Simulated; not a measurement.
I need vertical energies of changing the electron count of CH3BS2, SMILES S=CBS. Use the DFT code, driven from Python. Settings (for the species named): CAM-B3LYP, def2-SVPD basis, multiplicity 1.

```xyz
7

S    -0.3458   -2.3514    0.3802
C    -0.4835   -1.0065   -0.2252
B     0.0238    0.2517    0.5268
S     0.0148    1.9632   -0.2563
H    -0.9161   -0.8957   -1.2273
H     0.5397    0.1591    1.6135
H     1.2282    1.8116   -0.8574
```

`ch3bs2.py`:
```python
# -*- coding: utf-8 -*-
"""Vertical ionisation energy and electron affinity of CH3BS2."""

import dft as az


def energy_of(molecule, charge=0, unpaired=0):
    calc = (
        molecule.calculation()
        .basis(gaussian="def2-SVPD")
        .functional("CAM-B3LYP")
    )
    if charge:
        calc = calc.charge(charge)
    if unpaired:
        calc = calc.spin("collinear", total=unpaired)
    report = calc.run(threads=1).report
    if report["published_state_doubts"]:
        print("  doubts:", report["published_state_doubts"])
    return report["free_energy_ev"]


def main():
    geometry_ang = [
        ("S", (-0.3458, -2.3514, 0.3802)),
        ("C", (-0.4835, -1.0065, -0.2252)),
        ("B", (0.0238, 0.2517, 0.5268)),
        ("S", (0.0148, 1.9632, -0.2563)),
        ("H", (-0.9161, -0.8957, -1.2273)),
        ("H", (0.5397, 0.1591, 1.6135)),
        ("H", (1.2282, 1.8116, -0.8574)),
    ]
    mol = az.Crystal.molecule()
    for symbol, xyz in geometry_ang:
        mol = mol.atom(symbol, xyz)

    # total-energy differences at one geometry
    parent = energy_of(mol, 0, 0)
    cation = energy_of(mol, 1, 1)
    print(f"E(N)   = {parent:.5f} eV")
    print(f"E(N-1) = {cation:.5f} eV  (1 unpaired)")
    print(f"vertical ionisation energy {cation - parent:.3f} eV")
    anion = energy_of(mol, -1, 1)
    print(f"E(N+1) = {anion:.5f} eV  (1 unpaired)")
    print(f"vertical electron affinity {parent - anion:.3f} eV" + ("" if anion < parent else " (unbound in this basis)"))
    print(f"fundamental gap IP - EA = {cation + anion - 2 * parent:.3f} eV")


if __name__ == "__main__":
    main()
```

Output of `python ch3bs2.py`:
```text
E(N)   = -23422.87448 eV
E(N-1) = -23413.90225 eV  (1 unpaired)
vertical ionisation energy 8.972 eV
E(N+1) = -23424.69178 eV  (1 unpaired)
vertical electron affinity 1.817 eV
fundamental gap IP - EA = 7.155 eV
```

At this unrelaxed geometry removing an electron costs 8.97 eV and adding one releases 1.82 eV.

Notes:
- Total energies depend on the basis set; only differences at equal settings carry meaning.
- The geometry is a force-field or estimated start, not a minimum of this method, and the basis set is short of its limit. All parts are taken at fixed geometry, without zero-point energy. At an unrelaxed start these energies can be a whole eV from those at the minimum, and a small affinity can change sign.
- The whole script took 39 s on 1 thread of Arm Neoverse V1, with other jobs on the host, peak memory 0.46 GiB.

(A comment or docstring line of the script was reworded after the run, the code is as it ran; lines on the test bed's own set-up are left out of the output.)
